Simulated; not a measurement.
# HfSb2Au3: from a guess to a relaxed structure, part 3 of 4

Where does this trial cell of HfSb2Au3 go when cell and atoms are let free?

DFT PBE, scalar-relativistic, plane waves, PAW.

**4. Coarse relaxation, continued**

The end of the coarse run is made exact in the group found at a tolerance of 0.06 Å and reduced to its primitive cell.

Input file input.yaml:

```yaml
crystal:
  lattice:
    - [5.5236175585, 0.0, 0.0]
    - [-2.7618087792, 4.7835931264, 0.0]
    - [0.0, 0.0, 5.1737348857]
  atoms:
    - { symbol: Hf, position: [0.0, 0.0, 0.0] }
    - { symbol: Sb, position: [0.3333333333, 0.6666666667, 0.0] }
    - { symbol: Sb, position: [0.6666666667, 0.3333333333, 0.0] }
    - { symbol: Au, position: [0.5, 0.0, 0.5] }
    - { symbol: Au, position: [0.5, 0.5, 0.5] }
    - { symbol: Au, position: [0.0, 0.5, 0.5] }
basis:
  ecutwfc: 420
kpoints:
  mp_grid: { grid: [6, 6, 4] }
hamiltonian:
  xc: pbe
scf:
  occupations: { method: gaussian, width: 0.1 }
  lower_state_search: "off"
output:
  forces: true
  stress: true
  eigenvalues: true
relax:
  adjacent_minimum: "off"
  f_tol: 0.04
  max_steps: 70
  cell: { stress_tol: 0.4 }
```

Started as:

```bash
$ dft run input.yaml --threads 1 --pin off --max-ram 2048MiB --backend cpu --events-out ev --progress --plain --runs-dir out
```

The program printed, shortened:

```text
[...]
relax step   4: F+E_penalty+E_count = -68137.30278533 eV  Δ(F+E_penalty+E_count) = +1.733e-4 eV  max|allowed force component| = 2.220e-16 eV/Å  Δτ_max = 0.0000 Å  P = -0.031 GPa  Ω = 136.214 Å³  stress off target by 3.54e-2 GPa  SCF on the basis re-selected at this cell (its energy is not [...]
SCF converged after 4 iterations
Free energy (F): -68137.302785 eV
[...]
E sigma→0 (E₀):  -68137.294415 eV
[...]
  atoms:
    - { symbol: Hf, position: [2.6885216748149695e-35, 3.5368308160378824e-35, -2.5737787947340145e-85] }
    - { symbol: Sb, position: [0.33333333333333337, 0.6666666666666667, -2.6727647100921956e-51] }
    - { symbol: Sb, position: [0.6666666666666667, 0.3333333333333333, 0.0] }
    - { symbol: Au, position: [0.4999999999999999, 1.3561778722252238e-35, 0.5] }
    - { symbol: Au, position: [0.5, 0.49999999999999994, 0.5] }
    - { symbol: Au, position: [2.7755575615628914e-17, 0.5, 0.5] }
```

Run time: 53 s. Hardware: 1 thread of Arm Neoverse V1, shared host; peak memory 0.51 GiB.

**5. Relaxation on the finer mesh**

The end of the coarse run is made exact in the group found at a tolerance of 0.06 Å and reduced to its primitive cell.

Input file input.yaml:

```yaml
crystal:
  lattice:
    - [5.489702135, 0.0, 0.0]
    - [-2.7448510675, 4.7542215081, 0.0]
    - [0.0, 0.0, 5.2190583826]
  atoms:
    - { symbol: Hf, position: [0.0, 0.0, 0.0] }
    - { symbol: Sb, position: [0.3333333333, 0.6666666667, 0.0] }
    - { symbol: Sb, position: [0.6666666667, 0.3333333333, 0.0] }
    - { symbol: Au, position: [0.5, 0.0, 0.5] }
    - { symbol: Au, position: [0.5, 0.5, 0.5] }
    - { symbol: Au, position: [0.0, 0.5, 0.5] }
basis:
  ecutwfc: 420
kpoints:
  mp_grid: { grid: [12, 12, 8] }
hamiltonian:
  xc: pbe
scf:
  occupations: { method: gaussian, width: 0.1 }
output:
  forces: true
  stress: true
  eigenvalues: true
  write_density: true
  write_potential: true
  elf: true
  volumetric_format: npy
relax:
  adjacent_minimum: "off"
  f_tol: 0.01
  max_steps: 80
  cell: { stress_tol: 0.05 }
```

Started as:

```bash
$ dft run input.yaml --threads 1 --pin off --max-ram 2048MiB --backend cpu --events-out ev --progress --plain --runs-dir out
```

The program printed:

```text
Warning: RAYON_NUM_THREADS=1 ignored (pool sized by the plan → 1); use --threads N
[... 10 set-up lines as earlier in the session ...]
Crystal: 6 atoms, lattice volume = 136.214 Å³
Basis set: ecut = 420 eV, 2663 PW (Γ), exchange–correlation on 80×80×72 points (8 copies of the dense FFT grid, shifted against one another)
Bands: 68, of which v1, the nominal top of the filled ones, is band 57 counted from 1 (56 counted from 0)
[... 2 set-up lines as earlier in the session ...]
k-points: 95 of 1152
[... 10 set-up lines as earlier in the session ...]
SCF iter   1: F=—  HF=-68137.324514 eV  |F-HF|=—  |Δ(HF+E_count)|=         —  Δρ=4.49e-3  dr2=9.69e-2  ethr=1.77e-3  ⟨swp⟩=5.9  Hψ=23032  notcnv=0  defer=18
preconditioner: auto → LDOS  [metal: Δε(μ)=0.015 eV  Ē_g=9.619 eV  σ=0.100 eV  W_gap=0.08  n_scr=46 (ndim 8)  ℏωp=24.8 eV  f_vac=0.014  D(μ)=2.83/eV (n_scr^D=20)  β→1.0]
SCF iter   2: F=—  HF=-68137.308708 eV  |F-HF|=—  |Δ(HF+E_count)|=   1.58e-2  Δρ=1.81e-3  dr2=4.83e-3  ethr=8.57e-5  ⟨swp⟩=2.0  Hψ=8968  notcnv=0  defer=63
SCF iter   3: F=—  HF=-68137.307938 eV  |F-HF|=—  |Δ(HF+E_count)|=   7.70e-4  Δρ=1.07e-3  dr2=1.72e-3  ethr=4.28e-6  ⟨swp⟩=2.0  Hψ=11059  notcnv=0  defer=63
SCF iter   4: F=—  HF=-68137.307539 eV  |F-HF|=—  |Δ(HF+E_count)|=   3.99e-4  Δρ=2.42e-4  dr2=1.24e-4  ethr=1.52e-6  ⟨swp⟩=2.0  Hψ=7908  notcnv=0  defer=63
SCF iter   5: F=—  HF=-68137.307526 eV  |F-HF|=—  |Δ(HF+E_count)|=   1.31e-5  Δρ=6.70e-5  dr2=1.18e-5  ethr=1.09e-7  ⟨swp⟩=2.0  Hψ=8638  notcnv=0  defer=63
SCF iter   6: F=—  HF=-68137.307539 eV  |F-HF|=—  |Δ(HF+E_count)|=   1.32e-5  Δρ=2.70e-5  dr2=8.06e-7  ethr=1.05e-8  ⟨swp⟩=2.0  Hψ=11176  notcnv=0  defer=63
SCF iter   7: F=-68137.307539 eV  HF=-68137.307539 eV  |F-HF|=5.91e-9  |Δ(HF+E_count)|=   7.01e-7  Δρ=6.03e-6  dr2=4.77e-8  ethr=8.85e-11  ⟨swp⟩=13.6  Hψ=55679  notcnv=0
SCF 1 converged in 7 iterations: F = -68137.307539 eV  dr2 = 4.77e-8
relax step   1: F+E_penalty+E_count = -68137.30753859 eV  Δ(F+E_penalty+E_count) = +0.000e0 eV  max|allowed force component| = 8.943e-17 eV/Å  Δτ_max = 0.0000 Å  P = -0.044 GPa  Ω = 136.214 Å³  (7 SCF iters, dr2 threshold 1.00e-7 eV, accepted)
Crystal: 6 atoms, lattice volume = 136.163 Å³
Basis set: ecut = 420 eV, 2651 PW (Γ), exchange–correlation on 80×80×72 points (8 copies of the dense FFT grid, shifted against one another)
[... 2 set-up lines as earlier in the session ...]
iter 1 solved again at ethr=7.06e-7 eV; its pass at ethr=3.10e-3 eV (dr2=7.98e-4 eV) is discarded
SCF iter   1: F=—  HF=-68137.309179 eV  |F-HF|=—  |Δ(HF+E_count)|=         —  Δρ=7.01e-4  dr2=7.82e-4  ethr=7.06e-7  ⟨swp⟩=2.3  Hψ=31977  notcnv=0
preconditioner: auto → LDOS  [metal: Δε(μ)=0.002 eV  Ē_g=9.574 eV  σ=0.100 eV  W_gap=0.01  n_scr=40 (ndim 8)  ℏωp=24.9 eV  f_vac=0.012  D(μ)=2.77/eV (n_scr^D=20)  β→1.0]
SCF iter   2: F=—  HF=-68137.308974 eV  |F-HF|=—  |Δ(HF+E_count)|=   2.05e-4  Δρ=2.60e-4  dr2=6.71e-5  ethr=6.92e-7  ⟨swp⟩=2.0  Hψ=11551  notcnv=0
SCF iter   3: F=—  HF=-68137.308963 eV  |F-HF|=—  |Δ(HF+E_count)|=   1.09e-5  Δρ=5.38e-5  dr2=3.62e-6  ethr=5.94e-8  ⟨swp⟩=2.0  Hψ=11551  notcnv=0
SCF iter   4: F=—  HF=-68137.308962 eV  |F-HF|=—  |Δ(HF+E_count)|=   3.44e-7  Δρ=2.92e-5  dr2=1.25e-6  ethr=4.13e-10  ⟨swp⟩=10.9  Hψ=54935  notcnv=0
SCF iter   5: F=-68137.308962 eV  HF=-68137.308962 eV  |F-HF|=2.74e-8  |Δ(HF+E_count)|=   3.16e-7  Δρ=5.74e-6  dr2=4.00e-8  ethr=4.13e-10  ⟨swp⟩=9.0  Hψ=45654  notcnv=0
SCF 2 converged in 5 iterations: F = -68137.308962 eV  dr2 = 4.00e-8
  Residual-converged pass: ⟨swp⟩=1.0  Hψ=6841  notcnv=0  max |occ|·‖R‖ = 7.1e-9 eV (tolerance 1.0e-8 eV)  dr2=4.00e-8  dr2_onsite=1.42e-8  max |Δocc| = 7.0e-11
relax step   2: F+E_penalty+E_count = -68137.30896199 eV  Δ(F+E_penalty+E_count) = -1.423e-3 eV  max|allowed force component| = 1.634e-16 eV/Å  Δτ_max = 0.0000 Å  P = +0.162 GPa  Ω = 136.163 Å³  energy of the carried Pulay correction = +3.471e-5 eV  (5 SCF iters, dr2 threshold 4.67e-7 eV, accepted)
Crystal: 6 atoms, lattice volume = 136.542 Å³
iter 1 solved again at ethr=1.54e-6 eV; its pass at ethr=3.10e-3 eV (dr2=1.74e-3 eV) is discarded
SCF iter   1: F=—  HF=-68137.309238 eV  |F-HF|=—  |Δ(HF+E_count)|=         —  Δρ=5.84e-4  dr2=1.82e-3  ethr=1.54e-6  ⟨swp⟩=2.5  Hψ=23454  notcnv=0
preconditioner: auto → LDOS  [metal: Δε(μ)=0.005 eV  Ē_g=9.566 eV  σ=0.100 eV  W_gap=0.03  n_scr=40 (ndim 8)  ℏωp=24.8 eV  f_vac=0.012  D(μ)=2.76/eV (n_scr^D=20)  β→1.0]
SCF iter   2: F=—  HF=-68137.308956 eV  |F-HF|=—  |Δ(HF+E_count)|=   2.82e-4  Δρ=3.00e-4  dr2=1.44e-4  ethr=1.54e-6  ⟨swp⟩=2.0  Hψ=8165  notcnv=0
SCF iter   3: F=—  HF=-68137.308931 eV  |F-HF|=—  |Δ(HF+E_count)|=   2.41e-5  Δρ=1.45e-4  dr2=3.17e-5  ethr=1.28e-7  ⟨swp⟩=2.0  Hψ=11431  notcnv=0
SCF iter   4: F=—  HF=-68137.308924 eV  |F-HF|=—  |Δ(HF+E_count)|=   7.22e-6  Δρ=3.00e-5  dr2=1.39e-6  ethr=2.80e-8  ⟨swp⟩=2.0  Hψ=9023  notcnv=0
SCF iter   5: F=—  HF=-68137.308924 eV  |F-HF|=—  |Δ(HF+E_count)|=   1.26e-7  Δρ=8.31e-6  dr2=1.79e-7  ethr=1.23e-9  ⟨swp⟩=2.2  Hψ=11536  notcnv=0
SCF iter   6: F=-68137.308924 eV  HF=-68137.308924 eV  |F-HF|=3.19e-9  |Δ(HF+E_count)|=   8.61e-8  Δρ=2.55e-6  dr2=7.85e-9  ethr=8.86e-11  ⟨swp⟩=8.2  Hψ=39417  notcnv=0
the search or the solves at the SCF's close seem to have found levels that the self-consistency loop had missed (the run counts 1). By its estimate they hold under 1e-12 electrons; where the run keeps them, the occupations were computed again with them
SCF 3 converged in 6 iterations: F = -68137.308924 eV  dr2 = 7.85e-9
relax step   3: F+E_penalty+E_count = -68137.30892397 eV  Δ(F+E_penalty+E_count) = +3.802e-5 eV  max|allowed force component| = 3.855e-16 eV/Å  Δτ_max = 0.0000 Å  P = -0.108 GPa  Ω = 136.542 Å³  energy of the carried Pulay correction = -7.365e-5 eV  (6 SCF iters, dr2 threshold 1.00e-7 eV, accepted)
Crystal: 6 atoms, lattice volume = 136.374 Å³
iter 1 solved again at ethr=2.88e-7 eV; its pass at ethr=3.10e-3 eV (dr2=3.25e-4 eV) is discarded
SCF iter   1: F=—  HF=-68137.309081 eV  |F-HF|=—  |Δ(HF+E_count)|=         —  Δρ=2.60e-4  dr2=3.44e-4  ethr=2.88e-7  ⟨swp⟩=2.5  Hψ=24621  notcnv=0
preconditioner: auto → LDOS  [metal: Δε(μ)=0.003 eV  Ē_g=9.565 eV  σ=0.100 eV  W_gap=0.02  n_scr=40 (ndim 8)  ℏωp=24.8 eV  f_vac=0.012  D(μ)=2.77/eV (n_scr^D=20)  β→1.0]
SCF iter   2: F=—  HF=-68137.309045 eV  |F-HF|=—  |Δ(HF+E_count)|=   3.54e-5  Δρ=1.47e-4  dr2=3.37e-5  ethr=2.88e-7  ⟨swp⟩=2.0  Hψ=8318  notcnv=0
SCF iter   3: F=—  HF=-68137.309026 eV  |F-HF|=—  |Δ(HF+E_count)|=   1.96e-5  Δρ=7.00e-5  dr2=7.23e-6  ethr=2.98e-8  ⟨swp⟩=2.0  Hψ=11767  notcnv=0
SCF iter   4: F=—  HF=-68137.309027 eV  |F-HF|=—  |Δ(HF+E_count)|=   1.04e-6  Δρ=1.51e-5  dr2=3.38e-7  ethr=6.40e-9  ⟨swp⟩=2.0  Hψ=9018  notcnv=0
SCF iter   5: F=—  HF=-68137.309027 eV  |F-HF|=—  |Δ(HF+E_count)|=   4.20e-8  Δρ=3.81e-6  dr2=3.67e-8  ethr=2.99e-10  ⟨swp⟩=2.1  Hψ=11748  notcnv=0
SCF iter   6: F=-68137.309027 eV  HF=-68137.309027 eV  |F-HF|=5.53e-10  |Δ(HF+E_count)|=   1.86e-8  Δρ=1.11e-6  dr2=1.42e-9  ethr=2.61e-11  ⟨swp⟩=9.7  Hψ=44027  notcnv=0
SCF 4 converged in 6 iterations: F = -68137.309027 eV  dr2 = 1.42e-9
relax step   4: F+E_penalty+E_count = -68137.30902674 eV  Δ(F+E_penalty+E_count) = -1.028e-4 eV  max|allowed force component| = 1.449e-16 eV/Å  Δτ_max = 0.0000 Å  P = -0.000 GPa  Ω = 136.374 Å³  energy of the carried Pulay correction = -2.713e-5 eV  (6 SCF iters, dr2 threshold 2.95e-8 eV, accepted)
Initial wavefunctions: pseudopotential atomic-orbital guess (no wavefunctions were taken with the density)
iter 1 solved again at ethr=5.62e-8 eV; its pass at ethr=3.10e-3 eV (dr2=6.35e-5 eV) is discarded
SCF iter   1: F=—  HF=-68137.308995 eV  |F-HF|=—  |Δ(HF+E_count)|=         —  Δρ=7.54e-5  dr2=1.73e-7  ethr=5.62e-8  ⟨swp⟩=4.0  Hψ=39165  notcnv=0
preconditioner: auto → LDOS  [metal: Δε(μ)=0.006 eV  Ē_g=9.567 eV  σ=0.100 eV  W_gap=0.03  n_scr=40 (ndim 8)  ℏωp=24.8 eV  f_vac=0.012  D(μ)=2.77/eV (n_scr^D=20)  β→1.0]
SCF iter   2: F=—  HF=-68137.309052 eV  |F-HF|=—  |Δ(HF+E_count)|=   5.68e-5  Δρ=1.70e-6  dr2=3.78e-9  ethr=1.54e-10  ⟨swp⟩=2.0  Hψ=11509  notcnv=0
SCF iter   3: F=—  HF=-68137.309052 eV  |F-HF|=—  |Δ(HF+E_count)|=   1.95e-9  Δρ=1.69e-6  dr2=3.73e-9  ethr=3.35e-12  ⟨swp⟩=2.0  Hψ=11595  notcnv=0
SCF iter   4: F=—  HF=-68137.309052 eV  |F-HF|=—  |Δ(HF+E_count)|=   4.31e-9  Δρ=2.50e-7  dr2=9.41e-11  ethr=3.30e-12  ⟨swp⟩=2.0  Hψ=11556  notcnv=0
SCF iter   5: F=-68137.309052 eV  HF=-68137.309052 eV  |F-HF|=1.46e-11  |Δ(HF+E_count)|=  4.37e-11  Δρ=7.79e-8  dr2=9.07e-12  ethr=1.00e-12  ⟨swp⟩=6.6  Hψ=29973  notcnv=0
SCF 5 converged in 5 iterations: F = -68137.309052 eV  dr2 = 9.07e-12
relax step   5: F+E_penalty+E_count = -68137.30905202 eV  Δ(F+E_penalty+E_count) = -2.528e-5 eV  max|allowed force component| = 1.480e-16 eV/Å  Δτ_max = 0.0000 Å  P = -0.000 GPa  Ω = 136.374 Å³  stress off target by 8.01e-4 GPa  SCF on the basis re-selected at this cell (its energy is not comparable with the rows above)  (5 SCF iters)
basis re-selected at this cell: Δ(F+E_penalty+E_count) = -2.528e-5 eV, ΔP = +0.000 GPa vs the last step (what re-selecting the basis moved, of the pressure what is left beyond the Pulay correction that the steps carried, after the strain that the cell walked since its last selection, with what the two solves' SCF thresholds leave and, on support functions, any second-order correction that the steps lacked; it is no measure of the basis error at this ecutwfc). This SCF's stress stands 8.01e-4 GPa from its target on what of the cell is left free (relax.cell.stress_tol is 5.00e-2 GPa) and its largest allowed force component is 1.48e-16 eV/Å (relax.f_tol is 1.00e-2 eV/Å): within both
SCF converged after 5 iterations
Free energy (F): -68137.309052 eV
Harris-Foulkes:  -68137.309052 eV  (|F-HF|=1.46e-11)
Internal energy: -68137.295200 eV  (E = F + TS)
E sigma→0 (E₀):  -68137.302126 eV
Entropy (-TS):   -0.013852 eV (-2.309 meV/atom)
Fermi energy:    15.517789 eV
--- Per-component energies (eV) ---
  E_band       = -1201.669533
  E_kinetic    = 2647.039009
  E_local      = -15077.670231  (includes V_loc(G=0)·N_el)
  E_nonlocal   = -300.524735
  E_hartree    = 6728.042079
  E_xc         = -1259.386593
  E_vxc        = -1282.473300  (∫ρ·V_xc dr)
  E_paw        = -45195.321648  (= ΣΔE_a)
  E_vpaw       = -644.128236  (= ΣTr[D̂ρ^β])
  E_aug_tail   = 0.004214  (compensation charges beyond the density's cutoff)
  E_ewald      = -15679.477295
  E_smearing   = -0.013852  (= −TS)
  E_closure    = 0.000000  (closes the sum)
  Σ components = -68137.309052   (vs F -68137.309052, Δ=0.00e0)
--- Forces (eV/Å), atoms counted from 1 ---
  atom   1  Hf     0.00000000    -0.00000000     0.00000000
  atom   2  Sb    -0.00000000     0.00000000    -0.00000000
  atom   3  Sb     0.00000000    -0.00000000     0.00000000
  atom   4  Au     0.00000000     0.00000000     0.00000000
  atom   5  Au    -0.00000000     0.00000000     0.00000000
  atom   6  Au     0.00000000    -0.00000000     0.00000000
  max |Σ_I F_I| component: 4.63e-17 eV/Å
--- Stress (GPa, compression-positive) ---
       -0.000599      -0.000000      -0.000000
       -0.000000      -0.000599      -0.000000
       -0.000000      -0.000000       0.000801
  P = ⅓ Tr σ = -0.0001 GPa (-0.001 kbar)
--- Band table (eV; the first three rows and the last of 95) ---
  k-point 0: bands = ["-90.0466", "-90.0331", "-90.0331", "-47.9159", "-41.7282", "-41.5342", "-41.5342", "-41.5080", "-41.4794", "-41.4794", "-41.3830", "-41.3830", "-41.3354", "-16.7260", "-16.3729", "-16.3729", "-13.7066", "-13.6551", "-13.6551", "-13.6499", "-13.6271", "-13.6271", "-13.5803", "-13.5803", "-13.5289", "-13.5289", "2.0294", "2.0426", "2.0426", "2.0927", "2.0927", "2.2004", "2.2064", "3.5202", "7.9574", "7.9990", "8.9494", "9.3386", "9.3386", "10.0254", "10.0830", "10.0830", "10.6453", "10.6453", "11.4618", "12.4016", "12.5122", "12.5122", "12.5328", "12.5328", "12.7915", "13.7905", "13.7905", "14.2136", "14.2864", "14.2864", "16.6958", "16.6958", "16.7194", "17.4112", "17.6719", "18.4454", "18.7870", "18.7870", "19.5279", "19.5279", "19.6748", "19.6748"]
  k-point 1: bands = ["-90.0466", "-90.0331", "-90.0331", "-47.9159", "-41.7282", "-41.5342", "-41.5342", "-41.5081", "-41.4794", "-41.4794", "-41.3830", "-41.3830", "-41.3354", "-16.7261", "-16.3729", "-16.3729", "-13.7064", "-13.6554", "-13.6554", "-13.6500", "-13.6270", "-13.6270", "-13.5803", "-13.5803", "-13.5289", "-13.5289", "2.0293", "2.0426", "2.0426", "2.0927", "2.0927", "2.2003", "2.2064", "3.5887", "7.7131", "7.8873", "9.3404", "9.3807", "9.3807", "10.0208", "10.1422", "10.1422", "10.6190", "10.6190", "10.8308", "12.3998", "12.5091", "12.5091", "12.5297", "12.5297", "13.5568", "13.5568", "13.6895", "14.2136", "14.3819", "14.3819", "16.4506", "16.5941", "16.5941", "16.7382", "17.6922", "18.7361", "18.7361", "19.1793", "19.1793", "19.3677", "19.7448", "19.7448"]
  k-point 2: bands = ["-90.0466", "-90.0331", "-90.0331", "-47.9159", "-41.7282", "-41.5342", "-41.5342", "-41.5081", "-41.4794", "-41.4794", "-41.3830", "-41.3830", "-41.3354", "-16.7263", "-16.3729", "-16.3729", "-13.7059", "-13.6559", "-13.6559", "-13.6504", "-13.6268", "-13.6268", "-13.5802", "-13.5802", "-13.5289", "-13.5289", "2.0292", "2.0427", "2.0427", "2.0926", "2.0926", "2.2003", "2.2064", "3.7737", "7.3737", "7.5553", "9.4677", "9.4677", "9.8857", "10.1079", "10.3170", "10.3526", "10.3526", "10.5580", "10.5580", "12.3955", "12.5024", "12.5024", "12.5038", "12.5038", "12.9843", "12.9843", "14.2136", "14.6319", "14.6319", "14.9825", "15.1488", "16.3420", "16.3420", "16.8595", "17.8453", "18.5678", "18.5678", "18.9525", "18.9525", "19.8832", "19.8832", "20.5256"]
  k-point 94: bands = ["-90.0399", "-90.0399", "-90.0331", "-47.9159", "-41.6121", "-41.6121", "-41.4938", "-41.4938", "-41.4833", "-41.4794", "-41.4346", "-41.3794", "-41.3794", "-16.7268", "-16.3716", "-16.3716", "-13.6841", "-13.6841", "-13.6594", "-13.6417", "-13.6417", "-13.6235", "-13.6128", "-13.5489", "-13.5489", "-13.5025", "2.0295", "2.0415", "2.0415", "2.0926", "2.0926", "2.2035", "2.2058", "5.4820", "5.4820", "8.8908", "8.8908", "9.3532", "10.1832", "10.5243", "10.5243", "10.6932", "10.6932", "11.0141", "11.0141", "11.5445", "11.8239", "11.8239", "11.8650", "11.9781", "12.0133", "12.2594", "12.2594", "13.8461", "14.6054", "14.6054", "16.5902", "16.8879", "16.8879", "17.6030", "17.8746", "17.8746", "19.0856", "19.2852", "19.2852", "20.1993", "22.1144", "22.1144"]
--- Relaxed structure (4 steps of the walk, 4 accepted, 1 SCFs on fresh bases) ---
  F+E_penalty+E_count = -68137.30905202 eV   max|allowed force component| = 1.480e-16 eV/Å   (the final SCF, on the basis selected at the relaxed cell)
  cell:  # Å, volume = 136.3744 Å³
    - [5.478086599460225, -2.1918519051622135e-33, 3.424768601815958e-33]
    - [-2.7390432997301124, 4.744162159263665, -1.2378344431070298e-33]
    - [3.9071119358230546e-33, 5.209482581097406e-34, 5.24740497610143]
  atoms:
    - { symbol: Hf, position: [2.5116704060671e-36, 1.1252747462333667e-36, -1.8880624050554162e-35] }
    - { symbol: Sb, position: [0.3333333333333333, 0.6666666666666667, -3.01887276803287e-35] }
    - { symbol: Sb, position: [0.6666666666666667, 0.3333333333333333, -7.170332722301975e-35] }
    - { symbol: Au, position: [0.5, 2.9819780775184996e-35, 0.5] }
    - { symbol: Au, position: [0.5, 0.5, 0.5] }
    - { symbol: Au, position: [-3.840648989823561e-34, 0.5, 0.5] }
```

It took 4.9 min on 1 thread of Arm Neoverse V1, shared host; peak memory 0.87 GiB.

Step by step:

| step | energy from step 1 (eV/cell) | largest force component (eV/Å) | pressure (GPa) | volume (Å³) |
| --- | --- | --- | --- | --- |
| 1 | 0.0000 | 0.0000 | -0.04 | 136.21 |
| 2 | -0.0014 | 0.0000 | 0.16 | 136.16 |
| 3 | -0.0014 | 0.0000 | -0.11 | 136.54 |
| 4 | -0.0015 | 0.0000 | 0.00 | 136.37 |
| 5 | -0.0015 | 0.0000 | 0.00 | 136.37 |

Step 1 is the start. Step 5 repeats the geometry before it on a plane-wave basis chosen anew for that cell, so its energy need not be comparable with the rows above.

|  | before | after | change |
| --- | --- | --- | --- |
| a (Å) | 5.490 | 5.478 | -0.2 % |
| b (Å) | 5.490 | 5.478 | -0.2 % |
| c (Å) | 5.219 | 5.247 | +0.5 % |
| volume (Å³/atom) | 22.70 | 22.73 | +0.1 % |
| shortest distance (Å) | 2.745 | 2.739 | -0.2 % |
| space group (0.01 Å) | P6/mmm | P6/mmm | same |

Forces and stress were held to the start's 24 operations: a distortion of lower symmetry was not tested.

Density in a lattice plane of the grid's cell (edges 5.48 and 5.48 Å, at 1.000 of the third edge), which holds Hf and Sb.

Ten even steps from '0' (0.17 e/Å³) to '9' (35.44 e/Å³):
```
741000000000000000000247
210000000000000000000133
000000000000000000000011
000000000000000000000000
000000001210000000000000
000000134420000000000000
000000245310000000000000
000000232100000000000000
000000110000000000000000
000000000000000000000000
000000000000000001100000
000000000000000123200000
000000000000001354200000
000000000000002443100000
000000000000001210000000
000000000000000000000000
011000000000000000000000
233100000000000000000001
774200000000000000000014
974100000000000000000147
```
Columns run along the first of these edges and rows up along the second, over one cell in 24 and 20 even steps from the bottom left corner. Atoms in the plane (fractional): Hf at (0.00, 0.00), Sb at (0.33, 0.67), Sb at (0.67, 0.33).

ELF in the same plane.

Ten even steps from '0' (0.00) to '9' (0.83):
```
998632355444444543236999
985324665544456653237999
642357754444456763235788
223576543222456763223443
235765310001356753222222
346653100001456544344443
445542000003455445677654
344431000124444456777764
334432112344434555555554
334444344443334444344443
345555555543444321123443
346777765444442100013444
445677654455430000024554
334444344565410000135664
222222235765310001356753
234432236765422234567532
688753236765444445775324
999973235665444556642358
999963234544444455323689
999852234433333443225899
```
Columns run along the first of these edges and rows up along the second, over one cell in 24 and 20 even steps from the bottom left corner. Atoms in the plane (fractional): Hf at (0.00, 0.00), Sb at (0.33, 0.67), Sb at (0.67, 0.33).

Both are smooth fields of the valence electrons: close to the nuclei they are not physical.

Maxima of ELF outside the ion cores: 0.65 on the Sb–Hf line, 1.3 Å from Sb.

(Part 3 of 4 ends here.)
